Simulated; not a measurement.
# ScTa2N3: what a guessed cell relaxes into, part 2 of 4

Where does this trial cell of ScTa2N3 go when cell and atoms are let free?

DFT PBE, scalar-relativistic, plane waves, PAW. The steps go on from the part before.

### 4 Rough relaxation on the coarse mesh

input.yaml reads:

```yaml
crystal:
  lattice:
    - [4.73791693, 0.0, 0.0]
    - [-2.36895846, 4.10315642, 0.0]
    - [0.0, 0.0, 4.72266379]
  atoms:
    - { symbol: Sc, position: [0.33333333, 0.66666667, 0.0] }
    - { symbol: Ta, position: [0.0, 0.0, 0.5] }
    - { symbol: Ta, position: [0.33333333, 0.66666667, 0.5] }
    - { symbol: "N", position: [0.66666667, 0.33333333, 0.18469194] }
    - { symbol: "N", position: [0.66666667, 0.33333333, 0.81530806] }
    - { symbol: "N", position: [0.0, 0.0, 0.0] }
basis:
  ecutwfc: 420
kpoints:
  mp_grid: { grid: [6, 6, 4] }
hamiltonian:
  xc: pbe
scf:
  occupations: { method: gaussian, width: 0.1 }
  lower_state_search: "off"
output:
  forces: true
  stress: true
  eigenvalues: true
relax:
  adjacent_minimum: "off"
  f_tol: 0.04
  max_steps: 70
  cell: { stress_tol: 0.4 }
```

Started as:

```sh
$ dft run input.yaml --threads 1 --pin off --max-ram 2560MiB --backend cpu --events-out ev --progress --plain --runs-dir out
```

Output:

```text
Warning: RAYON_NUM_THREADS=1 ignored (pool sized by the plan → 1); use --threads N
Engine: dft, x86_64-unknown-linux-gnu
Pseudopotentials: kind: paw
Pseudopotential: Sc, paw, valence charge 11, recommended cutoff 420 eV (normal), Sc.paw
Pseudopotential: Ta, paw, valence charge 13, recommended cutoff 420 eV (normal), Ta.paw
Pseudopotential: N, paw, valence charge 5, recommended cutoff 420 eV (normal), N.paw
Functional definition: PBE
  parameter kappa = 0.804
  parameter beta = 0.06672455060314922
  exchange = pbe_x(kappa = kappa, mu = beta*pi^2/3)
  correlation = pbe_c(beta = beta)
Crystal: 6 atoms, lattice volume = 91.811 Å³
Basis set: ecut = 420 eV, 1797 PW (Γ), exchange–correlation on 64×64×64 points (8 copies of the dense FFT grid, shifted against one another)
Bands: 32, of which v1, the nominal top of the filled ones, is band 26 counted from 1 (25 counted from 0)
Symmetry: 12 space group operations
Space group: P-6m2 (ITA 187), of the structure as read, at distance tolerance 4.5e-5 Å
k-points: 21 of 144 (time reversal used)
Non-local potential: Sc, projectors of the file, l = 0: 3, l = 1: 2, l = 2: 3, l = 3: 1
Non-local potential: Ta, projectors of the file, l = 0: 3, l = 1: 2, l = 2: 2, l = 3: 1
Non-local potential: N, projectors of the file, l = 0: 2, l = 1: 2, l = 2: 1
PAW form: soft (Blöchl's): semilocal exchange-correlation on the pseudo side does not see the compensation charge
PAW one-centre angular grid: Sc, 590 points (default); XC on 64 Gauss nodes
PAW one-centre angular grid: Ta, 590 points (default); XC on 64 Gauss nodes
PAW one-centre angular grid: N, 110 points (default); XC on 64 Gauss nodes
Initial density: superposition of atomic densities (neutral atoms: chi_scale 0, normalization atom), corrected by the library's trained network
Initial wavefunctions: pseudopotential atomic-orbital guess
Functional: x = pbe(κ = 0.804, μ = 0.2195149727645171), c = pbe(β = 0.06672455060314922)
SCF iter   1: F=—  HF=-23142.922822 eV  |F-HF|=—  |Δ(HF+E_count)|=         —  Δρ=1.31e-2  dr2=3.35e-1  ethr=1.77e-3  ⟨swp⟩=4.2  Hψ=2709  notcnv=0
preconditioner: auto → Kerker (q_TF=auto, 2.482 Å⁻¹)  [metal: Δε(μ)=0.022 eV  Ē_g=6.132 eV  σ=0.100 eV  W_gap=0.12  n_scr=20 (ndim 8)  ℏωp=20.5 eV  f_vac=0.000  D(μ)=6.07/eV (n_scr^D=70)]
SCF iter   2: F=—  HF=-23142.890823 eV  |F-HF|=—  |Δ(HF+E_count)|=   3.20e-2  Δρ=6.44e-3  dr2=8.51e-2  ethr=6.44e-4  ⟨swp⟩=1.5  Hψ=855  notcnv=0  defer=15
SCF iter   3: F=—  HF=-23142.880180 eV  |F-HF|=—  |Δ(HF+E_count)|=   1.06e-2  Δρ=1.36e-3  dr2=2.63e-3  ethr=1.64e-4  ⟨swp⟩=2.0  Hψ=788  notcnv=0  defer=15
SCF iter   4: F=—  HF=-23142.879793 eV  |F-HF|=—  |Δ(HF+E_count)|=   3.87e-4  Δρ=4.00e-4  dr2=1.76e-4  ethr=5.06e-6  ⟨swp⟩=2.1  Hψ=821  notcnv=0  defer=15
SCF iter   5: F=—  HF=-23142.879781 eV  |F-HF|=—  |Δ(HF+E_count)|=   1.26e-5  Δρ=1.20e-4  dr2=2.05e-5  ethr=3.38e-7  ⟨swp⟩=2.1  Hψ=898  notcnv=0  defer=15
SCF iter   6: F=—  HF=-23142.879699 eV  |F-HF|=—  |Δ(HF+E_count)|=   8.19e-5  Δρ=3.49e-5  dr2=1.66e-6  ethr=3.94e-8  ⟨swp⟩=2.0  Hψ=889  notcnv=0  defer=20
SCF iter   7: F=—  HF=-23142.879699 eV  |F-HF|=—  |Δ(HF+E_count)|=   9.73e-8  Δρ=1.09e-5  dr2=2.42e-7  ethr=3.18e-9  ⟨swp⟩=2.0  Hψ=900  notcnv=0  defer=20
SCF iter   8: F=-23142.879699 eV  HF=-23142.879699 eV  |F-HF|=6.48e-9  |Δ(HF+E_count)|=   8.32e-9  Δρ=3.45e-6  dr2=1.91e-8  ethr=1.92e-10  ⟨swp⟩=9.1  Hψ=2556  notcnv=0
SCF 1 converged in 8 iterations: F = -23142.879699 eV  dr2 = 1.91e-8
relax step   1: F+E_penalty+E_count = -23142.87969867 eV  Δ(F+E_penalty+E_count) = +0.000e0 eV  max|allowed force component| = 4.267e0 eV/Å  Δτ_max = 0.0000 Å  P = -15.365 GPa  Ω = 91.811 Å³  (8 SCF iters, dr2 threshold 1.00e-7 eV, accepted)
Crystal: 6 atoms, lattice volume = 81.929 Å³
Basis set: ecut = 420 eV, 1605 PW (Γ), exchange–correlation on 64×64×64 points (8 copies of the dense FFT grid, shifted against one another)
Initial density: handed on by an earlier stage of this run
Initial wavefunctions: those handed on with the density
SCF iter   1: F=—  HF=-23144.416894 eV  |F-HF|=—  |Δ(HF+E_count)|=         —  Δρ=2.99e-2  dr2=2.17e0  ethr=3.10e-3  ⟨swp⟩=9.1  Hψ=3115  notcnv=0
preconditioner: auto → Kerker (q_TF=auto, 2.529 Å⁻¹)  [metal: Δε(μ)=0.016 eV  Ē_g=6.603 eV  σ=0.100 eV  W_gap=0.09  n_scr=20 (ndim 8)  ℏωp=21.7 eV  f_vac=0.000  D(μ)=3.96/eV (n_scr^D=28)]
SCF iter   2: F=—  HF=-23144.227224 eV  |F-HF|=—  |Δ(HF+E_count)|=   1.90e-1  Δρ=1.45e-2  dr2=5.65e-1  ethr=3.10e-3  ⟨swp⟩=1.0  Hψ=840  notcnv=0
SCF iter   3: F=—  HF=-23144.146269 eV  |F-HF|=—  |Δ(HF+E_count)|=   8.10e-2  Δρ=3.38e-3  dr2=1.19e-2  ethr=1.09e-3  ⟨swp⟩=2.2  Hψ=814  notcnv=0  defer=9
SCF iter   4: F=—  HF=-23144.143803 eV  |F-HF|=—  |Δ(HF+E_count)|=   2.47e-3  Δρ=6.07e-4  dr2=2.30e-4  ethr=2.29e-5  ⟨swp⟩=2.1  Hψ=1065  notcnv=0  defer=18
SCF iter   5: F=—  HF=-23144.143897 eV  |F-HF|=—  |Δ(HF+E_count)|=   9.40e-5  Δρ=1.63e-4  dr2=2.52e-5  ethr=4.42e-7  ⟨swp⟩=2.0  Hψ=966  notcnv=0  defer=20
SCF iter   6: F=—  HF=-23144.143902 eV  |F-HF|=—  |Δ(HF+E_count)|=   5.78e-6  Δρ=4.89e-5  dr2=2.38e-6  ethr=4.85e-8  ⟨swp⟩=2.0  Hψ=1027  notcnv=0  defer=20
SCF iter   7: F=-23144.143903 eV  HF=-23144.143903 eV  |F-HF|=9.17e-8  |Δ(HF+E_count)|=   2.86e-7  Δρ=1.78e-5  dr2=3.21e-7  ethr=1.15e-9  ⟨swp⟩=9.8  Hψ=3014  notcnv=0
SCF 2 converged in 7 iterations: F = -23144.143903 eV  dr2 = 3.21e-7
relax step   2: F+E_penalty+E_count = -23144.14390262 eV  Δ(F+E_penalty+E_count) = -1.264e0 eV  max|allowed force component| = 5.013e0 eV/Å  Δτ_max = 0.0789 Å  P = -3.792 GPa  Ω = 81.929 Å³  energy of the carried Pulay correction = +2.108e-2 eV  (7 SCF iters, dr2 threshold 6.00e-7 eV, accepted)
Crystal: 6 atoms, lattice volume = 79.487 Å³
Basis set: ecut = 420 eV, 1545 PW (Γ), exchange–correlation on 64×64×64 points (8 copies of the dense FFT grid, shifted against one another)
iter 1 solved again at ethr=2.51e-3 eV; its pass at ethr=3.10e-3 eV (dr2=1.30e0 eV) is discarded
SCF iter   1: F=—  HF=-23146.147152 eV  |F-HF|=—  |Δ(HF+E_count)|=         —  Δρ=4.11e-2  dr2=1.30e0  ethr=2.51e-3  ⟨swp⟩=1.0  Hψ=4025  notcnv=0
preconditioner: auto → Kerker (q_TF=auto, 2.542 Å⁻¹)  [metal: Δε(μ)=0.018 eV  Ē_g=6.473 eV  σ=0.100 eV  W_gap=0.10  n_scr=20 (ndim 8)  ℏωp=21.2 eV  f_vac=0.000  D(μ)=5.65/eV (n_scr^D=70)]
SCF iter   2: F=—  HF=-23145.965503 eV  |F-HF|=—  |Δ(HF+E_count)|=   1.82e-1  Δρ=2.20e-2  dr2=4.90e-1  ethr=2.49e-3  ⟨swp⟩=2.0  Hψ=764  notcnv=0
SCF iter   3: F=—  HF=-23145.850322 eV  |F-HF|=—  |Δ(HF+E_count)|=   1.15e-1  Δρ=4.05e-3  dr2=2.86e-2  ethr=9.42e-4  ⟨swp⟩=2.1  Hψ=1094  notcnv=0
SCF iter   4: F=—  HF=-23145.846539 eV  |F-HF|=—  |Δ(HF+E_count)|=   3.78e-3  Δρ=1.39e-3  dr2=1.24e-3  ethr=5.49e-5  ⟨swp⟩=2.0  Hψ=938  notcnv=0
SCF iter   5: F=—  HF=-23145.846482 eV  |F-HF|=—  |Δ(HF+E_count)|=   5.70e-5  Δρ=3.12e-4  dr2=9.62e-5  ethr=2.39e-6  ⟨swp⟩=2.0  Hψ=931  notcnv=0
SCF iter   6: F=—  HF=-23145.846534 eV  |F-HF|=—  |Δ(HF+E_count)|=   5.21e-5  Δρ=9.01e-5  dr2=8.13e-6  ethr=1.85e-7  ⟨swp⟩=2.0  Hψ=872  notcnv=0
SCF iter   7: F=—  HF=-23145.846535 eV  |F-HF|=—  |Δ(HF+E_count)|=   3.88e-7  Δρ=2.81e-5  dr2=1.69e-6  ethr=1.56e-8  ⟨swp⟩=2.0  Hψ=901  notcnv=0
SCF iter   8: F=-23145.846534 eV  HF=-23145.846534 eV  |F-HF|=3.01e-8  |Δ(HF+E_count)|=   1.61e-7  Δρ=1.11e-5  dr2=1.40e-7  ethr=1.15e-9  ⟨swp⟩=8.9  Hψ=2796  notcnv=0
SCF 3 converged in 8 iterations: F = -23145.846534 eV  dr2 = 1.40e-7
relax step   3: F+E_penalty+E_count = -23145.84653442 eV  Δ(F+E_penalty+E_count) = -1.703e0 eV  max|allowed force component| = 1.338e0 eV/Å  Δτ_max = 0.1993 Å  P = +13.044 GPa  Ω = 79.487 Å³  energy of the carried Pulay correction = +2.666e-2 eV  (8 SCF iters, dr2 threshold 6.00e-7 eV, accepted)
[... 12 lines left out ...]
relax step   4: F+E_penalty+E_count = -23146.03375485 eV  Δ(F+E_penalty+E_count) = -1.872e-1 eV  max|allowed force component| = 1.325e0 eV/Å  Δτ_max = 0.0008 Å  P = +3.292 GPa  Ω = 83.873 Å³  energy of the carried Pulay correction = +1.675e-2 eV  (7 SCF iters, dr2 threshold 6.00e-7 eV, accepted)
[... 13 lines left out ...]
relax step   5: F+E_penalty+E_count = -23145.71243016 eV  Δ(F+E_penalty+E_count) = +3.213e-1 eV  max|allowed force component| = 9.425e0 eV/Å  Δτ_max = 0.0708 Å  P = +3.190 GPa  Ω = 92.503 Å³  energy of the carried Pulay correction = -1.392e-3 eV  (8 SCF iters, dr2 threshold 6.00e-7 eV, rejected (line search))
[... 14 lines left out ...]
relax step   6: F+E_penalty+E_count = -23146.12862035 eV  Δ(F+E_penalty+E_count) = -9.487e-2 eV  max|allowed force component| = 9.140e-1 eV/Å  Δτ_max = 0.0055 Å  P = +0.250 GPa  Ω = 86.984 Å³  energy of the carried Pulay correction = +1.000e-2 eV  (9 SCF iters, accepted)
[... 11 lines left out ...]
relax step   7: F+E_penalty+E_count = -23146.15367622 eV  Δ(F+E_penalty+E_count) = -2.506e-2 eV  max|allowed force component| = 8.205e-2 eV/Å  Δτ_max = 0.0028 Å  P = +0.077 GPa  Ω = 88.371 Å³  energy of the carried Pulay correction = +7.075e-3 eV  (6 SCF iters, dr2 threshold 6.00e-7 eV, accepted)
[... 12 lines left out ...]
relax step   8: F+E_penalty+E_count = -23146.15392494 eV  Δ(F+E_penalty+E_count) = -2.487e-4 eV  max|allowed force component| = 3.000e-2 eV/Å  Δτ_max = 0.0000 Å  P = +0.057 GPa  Ω = 88.609 Å³  energy of the carried Pulay correction = +6.576e-3 eV  (6 SCF iters, dr2 threshold 6.00e-7 eV, accepted)
Initial wavefunctions: pseudopotential atomic-orbital guess (no wavefunctions were taken with the density)
iter 1 solved again at ethr=1.65e-8 eV; its pass at ethr=3.10e-3 eV (dr2=8.57e-6 eV) is discarded
SCF iter   1: F=—  HF=-23146.148286 eV  |F-HF|=—  |Δ(HF+E_count)|=         —  Δρ=1.47e-4  dr2=3.43e-6  ethr=1.65e-8  ⟨swp⟩=3.6  Hψ=4796  notcnv=0
preconditioner: auto → Kerker (q_TF=auto, 2.496 Å⁻¹)  [metal: Δε(μ)=0.016 eV  Ē_g=6.201 eV  σ=0.100 eV  W_gap=0.09  n_scr=20 (ndim 8)  ℏωp=20.1 eV  f_vac=0.000  D(μ)=6.34/eV (n_scr^D=70)]
SCF iter   2: F=—  HF=-23146.148294 eV  |F-HF|=—  |Δ(HF+E_count)|=   8.28e-6  Δρ=7.51e-5  dr2=6.60e-7  ethr=6.61e-9  ⟨swp⟩=2.0  Hψ=1047  notcnv=0
SCF iter   3: F=—  HF=-23146.148297 eV  |F-HF|=—  |Δ(HF+E_count)|=   2.39e-6  Δρ=1.14e-5  dr2=3.15e-8  ethr=1.27e-9  ⟨swp⟩=2.0  Hψ=957  notcnv=0
iter 4 did not close the SCF: its close was put off for the readings that it lacked (scf_convergence_deferred on its scf_iter line)
SCF iter   4: F=-23146.148297 eV  HF=-23146.148297 eV  |F-HF|=2.55e-10  |Δ(HF+E_count)|=   5.45e-8  Δρ=1.58e-6  dr2=3.23e-9  ethr=6.06e-11  ⟨swp⟩=2.0  Hψ=950  notcnv=0
iter 5 did not close the SCF: its close was put off for the readings that it lacked (scf_convergence_deferred on its scf_iter line)
SCF iter   5: F=-23146.148297 eV  HF=-23146.148297 eV  |F-HF|=4.73e-11  |Δ(HF+E_count)|=  4.04e-10  Δρ=6.40e-7  dr2=8.95e-10  ethr=6.22e-12  ⟨swp⟩=2.0  Hψ=889  notcnv=0
SCF iter   6: F=-23146.148297 eV  HF=-23146.148297 eV  |F-HF|=0.00e0  |Δ(HF+E_count)|=  1.64e-10  Δρ=2.01e-7  dr2=4.49e-11  ethr=1.72e-12  ⟨swp⟩=2.4  Hψ=2234  notcnv=0
SCF 9 converged in 6 iterations: F = -23146.148297 eV  dr2 = 4.49e-11
relax step   9: F+E_penalty+E_count = -23146.14829659 eV  Δ(F+E_penalty+E_count) = +5.628e-3 eV  max|allowed force component| = 3.030e-2 eV/Å  Δτ_max = 0.0000 Å  P = -0.045 GPa  Ω = 88.609 Å³  stress off target by 6.13e-2 GPa  SCF on the basis re-selected at this cell (its energy is not comparable with the rows above)  (6 SCF iters)
basis re-selected at this cell: Δ(F+E_penalty+E_count) = +5.628e-3 eV, ΔP = -0.102 GPa vs the last step (what re-selecting the basis moved, of the pressure what is left beyond the Pulay correction that the steps carried, after the strain that the cell walked since its last selection, with what the two solves' SCF thresholds leave and, on support functions, any second-order correction that the steps lacked; it is no measure of the basis error at this ecutwfc). This SCF's stress stands 6.13e-2 GPa from its target on what of the cell is left free (relax.cell.stress_tol is 4.00e-1 GPa) and its largest allowed force component is 3.03e-2 eV/Å (relax.f_tol is 4.00e-2 eV/Å): within both
SCF converged after 6 iterations
Free energy (F): -23146.148297 eV
Harris-Foulkes:  -23146.148297 eV  (|F-HF|=0.00e0)
Internal energy: -23146.116575 eV  (E = F + TS)
E sigma→0 (E₀):  -23146.132436 eV
Entropy (-TS):   -0.031722 eV (-5.287 meV/atom)
Fermi energy:    11.693142 eV
--- Per-component energies (eV) ---
  E_band       = -473.913264
  E_kinetic    = 1375.846112
  E_local      = -2888.526474  (includes V_loc(G=0)·N_el)
  E_nonlocal   = 260.532544
  E_hartree    = 968.634679
  E_xc         = -715.750987
  E_vxc        = -758.668372  (∫ρ·V_xc dr)
  E_paw        = -18131.133128  (= ΣΔE_a)
  E_vpaw       = -400.367038  (= ΣTr[D̂ρ^β])
  E_aug_tail   = 0.000580  (compensation charges beyond the density's cutoff)
  E_ewald      = -4015.719900
  E_smearing   = -0.031722  (= −TS)
  E_closure    = 0.000000  (closes the sum)
  Σ components = -23146.148297   (vs F -23146.148297, Δ=0.00e0)
--- Forces (eV/Å), atoms counted from 1 ---
  atom   1  Sc     0.00000000    -0.00000000     0.00000000
  atom   2  Ta     0.00000000    -0.00000000     0.00000000
  atom   3  Ta    -0.00000000     0.00000000    -0.00000000
  atom   4  N     -0.00000000     0.00000000     0.03030322
  atom   5  N     -0.00000000     0.00000000    -0.03030322
  atom   6  N      0.00000000    -0.00000000     0.00000000
  max |Σ_I F_I| component: 2.04e-16 eV/Å
--- Stress (GPa, compression-positive) ---
       -0.036971      -0.000000       0.000000
       -0.000000      -0.036971       0.000000
        0.000000       0.000000      -0.061296
  P = ⅓ Tr σ = -0.0451 GPa (-0.451 kbar)
--- Band table (eV; the first three rows and the last of 21) ---
  k-point 0: bands = ["-55.7745", "-54.9870", "-36.5582", "-22.4625", "-22.4625", "-22.4087", "-22.1632", "-21.3905", "-21.3905", "-15.2421", "-15.2421", "-14.9036", "-10.7905", "-0.8860", "2.4212", "4.7175", "4.7175", "4.9855", "9.5962", "10.1157", "10.1157", "10.1907", "10.3161", "10.3161", "10.3940", "12.4329", "12.4329", "12.5857", "12.5857", "13.1008", "13.1008", "15.5800"]
  k-point 1: bands = ["-55.7744", "-54.9866", "-36.5715", "-22.4616", "-22.4616", "-22.3658", "-22.0302", "-21.3885", "-21.3885", "-15.2520", "-15.2520", "-15.2185", "-10.7848", "-0.6592", "2.0978", "4.7419", "4.7419", "5.6187", "8.7990", "9.6609", "9.6609", "9.7199", "10.9462", "10.9462", "11.4017", "11.8235", "11.8235", "12.9279", "12.9279", "14.0293", "14.0293", "15.6668"]
  k-point 2: bands = ["-55.7744", "-54.9861", "-36.5847", "-22.4608", "-22.4608", "-22.3500", "-21.8560", "-21.3864", "-21.3864", "-15.5429", "-15.2618", "-15.2618", "-10.7794", "-0.4007", "1.8318", "4.7669", "4.7669", "6.2937", "7.8691", "9.2685", "9.4409", "9.4409", "10.9808", "10.9808", "12.4156", "12.4156", "13.0031", "13.0031", "14.3323", "14.5651", "14.5651", "14.9010"]
  k-point 20: bands = ["-55.7675", "-54.9941", "-36.5842", "-22.5496", "-22.3233", "-22.2461", "-21.8842", "-21.6136", "-21.2856", "-15.5410", "-15.2876", "-15.2706", "-10.7278", "-0.4835", "2.0556", "4.4813", "5.2532", "5.9669", "7.5268", "9.6743", "9.9853", "10.2950", "10.4204", "10.6421", "12.4334", "12.4814", "12.7253", "13.0081", "13.5363", "14.1052", "14.4791", "15.0942"]
--- Relaxed structure (8 steps of the walk, 7 accepted, 1 SCFs on fresh bases) ---
  F+E_penalty+E_count = -23146.14829659 eV   max|allowed force component| = 3.030e-2 eV/Å   (the final SCF, on the basis selected at the relaxed cell)
  cell:  # Å, volume = 88.6089 Å³
    - [4.675170302758056, -2.84852051365087e-9, 1.9317933849585446e-18]
    - [-2.337585148912136, 4.0488162506313214, -9.658966914599442e-19]
    - [1.9255742146525644e-18, 1.6129465903351754e-33, 4.681144227053763]
  atoms:
    - { symbol: Sc, position: [0.3333333333333333, 0.6666666666666666, -8.874481033116855e-19] }
    - { symbol: Ta, position: [-2.0222264416065976e-33, -2.408331121062212e-33, 0.5] }
    - { symbol: Ta, position: [0.3333333333333333, 0.6666666666666666, 0.5] }
    - { symbol: N, position: [0.6666666666666665, 0.3333333333333333, 0.12420604814527192] }
    - { symbol: N, position: [0.6666666666666665, 0.3333333333333333, 0.8757939518547281] }
    - { symbol: N, position: [7.268510532297903e-34, -9.845522288878008e-34, -8.874481033116863e-19] }
```

Run time: 2.1 min. Hardware: 1 thread of Intel Xeon at 2.50GHz (Skylake/Cascade Lake), shared host; peak memory 0.4 GiB.

Step by step:

| step | energy from step 1 (eV/cell) | largest force component (eV/Å) | pressure (GPa) | volume (Å³) |
| --- | --- | --- | --- | --- |
| 1 | 0.0000 | 4.2672 | -15.37 | 91.81 |
| 2 | -1.2642 | 5.0128 | -3.79 | 81.93 |
| 3 | -2.9668 | 1.3379 | 13.04 | 79.49 |
| 4 | -3.1541 | 1.3249 | 3.29 | 83.87 |
| 5 | -2.8327 | 9.4247 | 3.19 | 92.50 |
| 6 | -3.2489 | 0.9140 | 0.25 | 86.98 |
| 7 | -3.2740 | 0.0820 | 0.08 | 88.37 |
| 8 | -3.2742 | 0.0300 | 0.06 | 88.61 |
| 9 | -3.2686 | 0.0303 | -0.05 | 88.61 |

Step 1 is the start. Step 9 repeats the geometry before it on a plane-wave basis chosen anew for that cell, so its energy need not be comparable with the rows above. Step 5 was tried and not accepted.

|  | before | after | change |
| --- | --- | --- | --- |
| a (Å) | 4.738 | 4.675 | -1.3 % |
| b (Å) | 4.738 | 4.675 | -1.3 % |
| c (Å) | 4.723 | 4.681 | -0.9 % |
| volume (Å³/atom) | 15.30 | 14.77 | -3.5 % |
| shortest distance (Å) | 1.744 | 1.163 | -33.3 % |
| space group (0.01 Å) | P-6m2 | P-6m2 | same |

The run keeps the 12 symmetry operations of the start, so it could not have lowered the symmetry.

### 5 Spin check on a coarse mesh

input.yaml reads:

```yaml
crystal:
  lattice:
    - [4.6751703028, 0.0, 0.0]
    - [-2.3375851514, 4.0488162492, 0.0]
    - [0.0, 0.0, 4.6811442271]
  atoms:
    - { symbol: Sc, position: [0.3333333333, 0.6666666667, 0.0] }
    - { symbol: Ta, position: [0.0, 0.0, 0.5], spin: 1.0 }
    - { symbol: Ta, position: [0.3333333333, 0.6666666667, 0.5], spin: 1.0 }
    - { symbol: "N", position: [0.6666666667, 0.3333333333, 0.1242060481] }
    - { symbol: "N", position: [0.6666666667, 0.3333333333, 0.8757939519] }
    - { symbol: "N", position: [0.0, 0.0, 0.0] }
basis:
  ecutwfc: 420
kpoints:
  mp_grid: { grid: [6, 6, 4] }
hamiltonian:
  xc: pbe
scf:
  occupations: { method: gaussian, width: 0.1 }
  lower_state_search: "off"
output:
  forces: true
  stress: true
  eigenvalues: true
  populations: true
magnetization:
  spin_polarized: true
```

Started as:

```sh
$ dft run input.yaml --threads 1 --pin off --max-ram 2560MiB --backend cpu --events-out ev --progress --plain --runs-dir out
```

Output, shortened:

```text
[...]
SCF converged after 18 iterations
Magnetization: -0.0000 μB (26.0000 up, 26.0000 down)
Absolute magnetization: 0.0000 μB (∫|ρ↑−ρ↓|, with the PAW one-centre terms)
Spin contamination: 0.0000 ħ² per cell (⟨S²⟩ above its minimum at these occupations)
[...]
        0.000000       0.000000      -0.061444
  P = ⅓ Tr σ = -0.0451 GPa (-0.451 kbar)
--- Band table (eV; the first three rows and the last of 42) ---
[...]
--- Löwdin populations: 6 sites ---
  site symbol       q [e]    m [muB]
     0     Sc     10.5069     0.0000
     1     Ta     12.4470    -0.0000
     2     Ta     12.7915    -0.0000
     3      N      5.0973    -0.0000
     4      N      5.0973    -0.0000
     5      N      5.7995     0.0000
  spilling = 0.005011 (of n_electrons = 52.000000)
```

Run time: 46 s. Hardware: 1 thread of Intel Xeon at 2.50GHz (Skylake/Cascade Lake), shared host; peak memory 0.42 GiB.

Site by site:

```
atom  Löwdin electrons
 Sc1             10.51
 Ta2             12.45
 Ta3             12.79
  N4              5.10
  N5              5.10
  N6              5.80
```

The Löwdin counts miss 0.26 of the 52 electrons, which the atomic orbitals do not span, so they are no charges.

The same cell is solved with trial moments on Ta. The largest site moment that stays is 0.00 μB and the cell's total 0.00 μB. The workflow keeps spin only above 0.25 μB on a site, so the next run goes without spin.

[end of part 2 of 4]
